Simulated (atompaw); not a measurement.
# A PAW (atompaw) potential for gallium, from input to tests

Task: generate the file, and judge it by its logarithmic derivatives, its ghosts and its cutoff.

Program: atompaw 4.2.0.5. Reference atom: PBE, scalar-relativistic, spherical and spin-unpolarised. All values are calculated.

**1. The atom and the settings**

Typed settings, in words:

```
element                 : gallium (Ga, Z = 31)
type                    : PAW
frozen core             : [Ar]
valence charge          : 13
reference configuration : 3d10 4s2 4p1
partial waves           : 4s (bound): rc 2.30 bohr; 4s channel at 0.75 Ry: rc 2.30 bohr; 4p (bound): rc 2.30 bohr; 4p channel at 0.35 Ry: rc 2.30 bohr; 3d (bound): rc 0.75 bohr; 3d channel at -0.85 Ry: rc 0.75 bohr
local potential         : bessel scheme, radius 1.70 bohr
core correction         : smooth core density matched at 1.50 bohr
augmentation charge     : besselshape compensation charge, radius 2.25 bohr; PAW radius 2.30 bohr; waves and projectors: custom rrkj vanderbiltortho
```

**2. Generation**

Input file Ga.input:

```
Ga 31
GGA-PBE scalarrelativistic loggrid 1500 logderivrange -3 5 201
4 4 3 0 0 0
4 1 1
0 0 0
c
c
c
v
c
c
v
v
2
2.30 2.25 1.70 1.50
y
0.75
n
y
0.35
n
y
-0.85
n
custom rrkj vanderbiltortho besselshape
bessel
2.30
2.30
2.30
2.30
0.75
0.75
PWSCFOUT
UPFDX 0.0125d0 UPFXMIN -7.d0 UPFZMESH 31.d0
END
```

Run with:

```console
$ atompaw < Ga.input > Ga.log
```

What the program wrote to the file Ga (summary file):

```text
 Completed calculations for Ga (AE)

 Exchange-correlation type: GGA, Perdew-Burke-Ernzerhof

 Radial integration grid is logarithmic 
 r0 =   2.7104631E-04 h =   8.4024356E-03   n =      1500 rmax =   8.0000000E+01

 Scalar relativistic calculation

 AEatom converged in  44 iterations
   nz     =  31.00
   delta  =       1.467274956419E-15

 All Electron Orbital energies:         
  n  l      occupancy      energy
  1  0      2.0000000E+00 -7.5188853E+02
  2  0      2.0000000E+00 -9.2779179E+01
  3  0      2.0000000E+00 -1.0887057E+01
  4  0      2.0000000E+00 -6.5771896E-01
  2  1      6.0000000E+00 -8.0762989E+01
  3  1      6.0000000E+00 -7.2660233E+00
  4  1      1.0000000E+00 -1.8956760E-01
  3  2      1.0000000E+01 -1.4078300E+00

 Total energy
   Total                    :    -3887.87566036111320

 ---
 Completed calculations for Ga (SC)

 Exchange-correlation type: GGA, Perdew-Burke-Ernzerhof

 Radial integration grid is logarithmic 
 r0 =   2.7104631E-04 h =   8.4024356E-03   n =      1500 rmax =   8.0000000E+01

 Scalar relativistic calculation

 SCatom converged in   4 iterations
   nz     =  31.00
   delta  =       4.700205833624E-17

 Valence Electron Orbital energies:         
  n  l      occupancy      energy
   4  0      2.0000000E+00 -6.5771896E-01
   4  1      1.0000000E+00 -1.8956760E-01
   3  2      1.0000000E+01 -1.4078300E+00

 Total energy
   Total                    :    -3887.87566035395230
   Valence                  :     -277.71058391715701

 PAW parameters: 
       lmax =            2
         rc =    2.3073155593767201     
        irc =         1078
   rc_shape =    2.2498745245581104     
    rc_vloc =    1.7049837479249770     
    rc_core =    1.5030519754665737     
   Vloc: truncated form - Vps(r)=A.sin(qr)/r for r<rc
   Projector type: RRKJ pseudization + Vanderbilt ortho.
   Bessel compensation charge shape zeroed at   2.2499E+00

 Number of basis functions     6
 No.   n  nodes  l      Energy         Cp coeff         Occ
  1    4    3    0   -0.6577190E+00  0.3803444E+02  0.2000000E+01
  2  999    4    0    0.7500000E+00  0.5351781E+00  0.0000000E+00
  3    4    2    1   -0.1895676E+00  0.1007180E+04  0.1000000E+01
  4  999    3    1    0.3500000E+00  0.1677799E+03  0.0000000E+00
  5    3    0    2   -0.1407830E+01 -0.2855215E+02  0.1000000E+02
  6  999    1    2   -0.8500000E+00 -0.2706352E+02  0.0000000E+00

 Eigenvalues of overlap operator (in the basis of projectors):
    1        1.64269015E-02
    2        5.74284736E-01
    3        7.68318387E-01
    4        3.00526413E+01
    5        4.52570876E+02
    6        9.64443931E+02

 Orbital leakage outside PAW augmentation regions
   orb  is_core?  %out_of_sphere
   1 0    T          -0.00
   2 0    T           0.00
   3 0    T           0.00
   4 0    F          45.05
   2 1    T           0.00
   3 1    T           0.02
   4 1    F          75.03
   3 2    F           1.11

 Summary of PAW energies
   Total valence energy     :   -277.71059139804549
   Smooth energy            :    141.06998870562833
   One center               :   -418.78058010367386
   Smooth kinetic           :    165.26499743232452
   Vloc energy              :     -7.05463337630941
   Smooth exch-corr         :    -20.00606783140873
   One-center xc            :   -130.92957365649042
```

Wall time 8.3 s (1 thread, shared host).

Partial waves on a coarse radial grid (AE all-electron, PS pseudo):

```tsv
r (bohr)	3d AE	3d PS
0.088	0.1088	0.0186
0.177	0.4209	0.1344
0.265	0.7311	0.3714
0.354	0.9497	0.6724
0.442	1.0636	0.9259
0.531	1.0968	1.0617
0.619	1.0758	1.0754
0.708	1.0227	1.0231
0.796	0.9541	0.9541
0.885	0.8781	0.8781
0.973	0.8023	0.8023
1.062	0.7282	0.7282
1.150	0.6592	0.6592
1.238	0.5952	0.5952
1.327	0.5358	0.5358
1.415	0.4824	0.4824
1.504	0.4334	0.4334
1.592	0.3897	0.3897
1.681	0.3500	0.3500
1.769	0.3146	0.3146
1.858	0.2825	0.2825
1.946	0.2539	0.2539
2.035	0.2280	0.2280
2.123	0.2049	0.2049
2.212	0.1840	0.1840
2.300	0.1654	0.1654
```

**3. Logarithmic derivatives**

Taken from the files of the generation run. The phase is arctan(r·u′/u) with u = r·R, unwrapped, with energies in Ry. A pole is an energy at which the radial function vanishes at the test radius. The pseudo phase is shifted by a multiple of π to meet the all-electron one at the reference energy. Levels narrower than the energy grid can be missing from the poles. The last column is the largest difference on the grid between −1 and +1 Ry.

```tsv
channel	radius (bohr)	reference (Ry)	poles AE	poles PS	window around the reference with phases within 0.05 rad (Ry)	largest difference near zero (rad)
s	2.31	-0.66	1.20	1.20	below 4.1	0.000
p	2.31	-0.19	2.46	2.46	the whole range	0.000
d	2.31	-1.41	-1.33, 4.71	-1.33, 4.76	the whole range	0.000
```

Phases (rad) along the scan:

```tsv
E (Ry)	d AE	d PS	p AE	p PS
-3.00	1.323	1.324	1.287	1.287
-2.52	1.297	1.297	1.254	1.254
-2.04	1.250	1.250	1.207	1.207
-1.56	0.944	0.944	1.135	1.135
-1.08	-1.788	-1.788	1.010	1.010
-0.60	-1.886	-1.886	0.748	0.748
-0.12	-1.966	-1.966	0.101	0.101
0.36	-2.077	-2.077	-0.783	-0.783
0.84	-2.276	-2.276	-1.203	-1.203
1.32	-2.708	-2.705	-1.385	-1.385
1.80	-3.512	-3.506	-1.485	-1.485
2.28	-4.114	-4.110	-1.550	-1.551
2.76	-4.385	-4.382	-1.601	-1.602
3.24	-4.523	-4.520	-1.644	-1.647
3.72	-4.606	-4.603	-1.685	-1.691
4.20	-4.665	-4.661	-1.730	-1.741
4.68	-4.710	-4.706	-1.784	-1.808
```

**4. Plane-wave convergence, by spherical Bessel functions**

This step uses the generator's waves and projectors in a separate script. Basis: spherical Bessel functions vanishing at 20 bohr, q² up to the cutoff; potential fixed at the reference.

All-electron valence levels (Ry): 4s -0.6577, 4p -0.1896, 3d -1.4078. The lowest levels of each channel (Ry) by cutoff; the last column sums, over occupied levels, occupation times the distance from the level at 400 Ry. A positive value at high cutoff is not a bound level.

```tsv
cutoff (Ry)	s #1	p #1	d #1	f #1	Σ f·Δε (mRy)
8	-0.6576	-0.1889	0.0466	0.1018	14542.3
25	-0.6577	-0.1896	0.0455	0.1018	14529.9
50	-0.6577	-0.1896	0.0371	0.1018	14446.3
100	-0.6577	-0.1896	-0.9884	0.1018	4191.4
180	-0.6577	-0.1896	-1.4042	0.1018	33.2
300	-0.6577	-0.1896	-1.4073	0.1018	2.3
400	-0.6577	-0.1896	-1.4075	0.1018	0.0
```

The sum stays within 10 mRy from 300 Ry and within 1 mRy only somewhere over 300 Ry. The sum leaves out empty levels, which can need more. Ghost test: no level below the all-electron spectrum of its channel (s, p, d, f tested).

**5. Outcome**

```
                                                quantity                     value
               cutoffs for 10 and 1 mRy, occupied levels    300 Ry and over 300 Ry
                                            bound ghosts                none found
largest phase difference near zero energy, channels read                 0.000 rad
         lowest eigenvalue of the overlap (Bessel basis)                 0.405 (s)
        share of valence orbitals outside the PAW sphere  4s 45 %, 4p 75 %, 3d 1 %
                                                UPF file                   written
```

The potential is very hard: the looser tolerance needs 300 Ry. The tighter tolerance needs over 300 Ry, and converged work needs a cutoff nearer that. The slowest occupied level is 3d: taken alone it needs 300 Ry to come within 1 mRy, against 8 Ry for 4p. It is free of bound ghosts as far as tested. Near zero energy the phases of the channels with partial waves agree within 0.001 rad. These are tests on the free atom; a crystal test is still owed.
